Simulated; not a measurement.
# C3H7BOZn: the cost of one run

Method: the settings change from run to run; program: unnamed code, Gaussian basis.

**1. The relaxed structure**

An earlier PBE0-D4 in a triple-zeta def2 set relaxation fixed the geometry.

SMILES `OB1C[CH2][Zn][CH2]1`, 13 atoms, charge 0, spin multiplicity 1.

Atoms are counted from 1 here; the program's logs count them from 0.

Bond lengths: O1–B2 1.369 Å, O1–H7 0.961 Å, B2–C3 1.611 Å, B2–C6 1.559 Å, C3–C4 1.561 Å, C3–H8 1.096 Å, C3–H9 1.099 Å, C4–Zn5 1.972 Å, C4–H10 1.091 Å, C4–H11 1.088 Å, Zn5–C6 1.999 Å, C6–H12 1.097 Å, C6–H13 1.088 Å. Angles: B2–O1–H7 112.1°, O1–B2–C3 115.8°, O1–B2–C6 123.8°, C3–B2–C6 120.0°, B2–C3–C4 115.6°, B2–C3–H8 109.1°, B2–C3–H9 106.4°, C4–C3–H8 110.9°, C4–C3–H9 107.8°, H8–C3–H9 106.6°, C3–C4–Zn5 90.6°, C3–C4–H10 111.6°, C3–C4–H11 113.8°, Zn5–C4–H10 111.6°, Zn5–C4–H11 119.6°, H10–C4–H11 108.6°, C4–Zn5–C6 111.6°, B2–C6–Zn5 86.0° and more.

**2. B97M-V/aug-cc-pVDZ**

Options: unrestricted orbitals, relativity set to scalar.

in.yaml reads:

```yaml
crystal:
  periodic: [false, false, false]
  atoms:
    - {symbol: O, position_ang: [1.724788, 1.050904, -0.672459]}
    - {symbol: B, position_ang: [0.636266, 0.603676, 0.026270]}
    - {symbol: C, position_ang: [0.440821, -0.994948, 0.072440]}
    - {symbol: C, position_ang: [-0.917969, -1.523826, -0.485314]}
    - {symbol: Zn, position_ang: [-1.777450, 0.207935, -0.094591]}
    - {symbol: C, position_ang: [-0.464119, 1.539803, 0.611773]}
    - {symbol: H, position_ang: [1.800078, 2.008244, -0.649442]}
    - {symbol: H, position_ang: [1.284811, -1.474044, -0.436988]}
    - {symbol: H, position_ang: [0.506199, -1.285084, 1.130527]}
    - {symbol: H, position_ang: [-0.865287, -1.713702, -1.558777]}
    - {symbol: H, position_ang: [-1.274530, -2.424664, 0.009809]}
    - {symbol: H, position_ang: [-0.632381, 1.407880, 1.687576]}
    - {symbol: H, position_ang: [-0.461227, 2.597827, 0.359176]}
basis:
  gaussian: {orbitals: aug-cc-pVDZ}
magnetization: {spin_polarized: true, initial_magnetization: 0}
hamiltonian: {xc: {name: B97M-V}, pseudopotentials: {relativity: scalar}}
output: {forces: true}
```

The run is started by

```bash
$ dft run in.yaml --threads 2 --pin off --events-out ev --progress --plain --max-ram 32768MiB --backend cpu
```

Q: Estimate wall time and peak memory on 2 threads of AMD EPYC 7R13, shared host.

About 39 s, with a peak of 0.8 GiB.
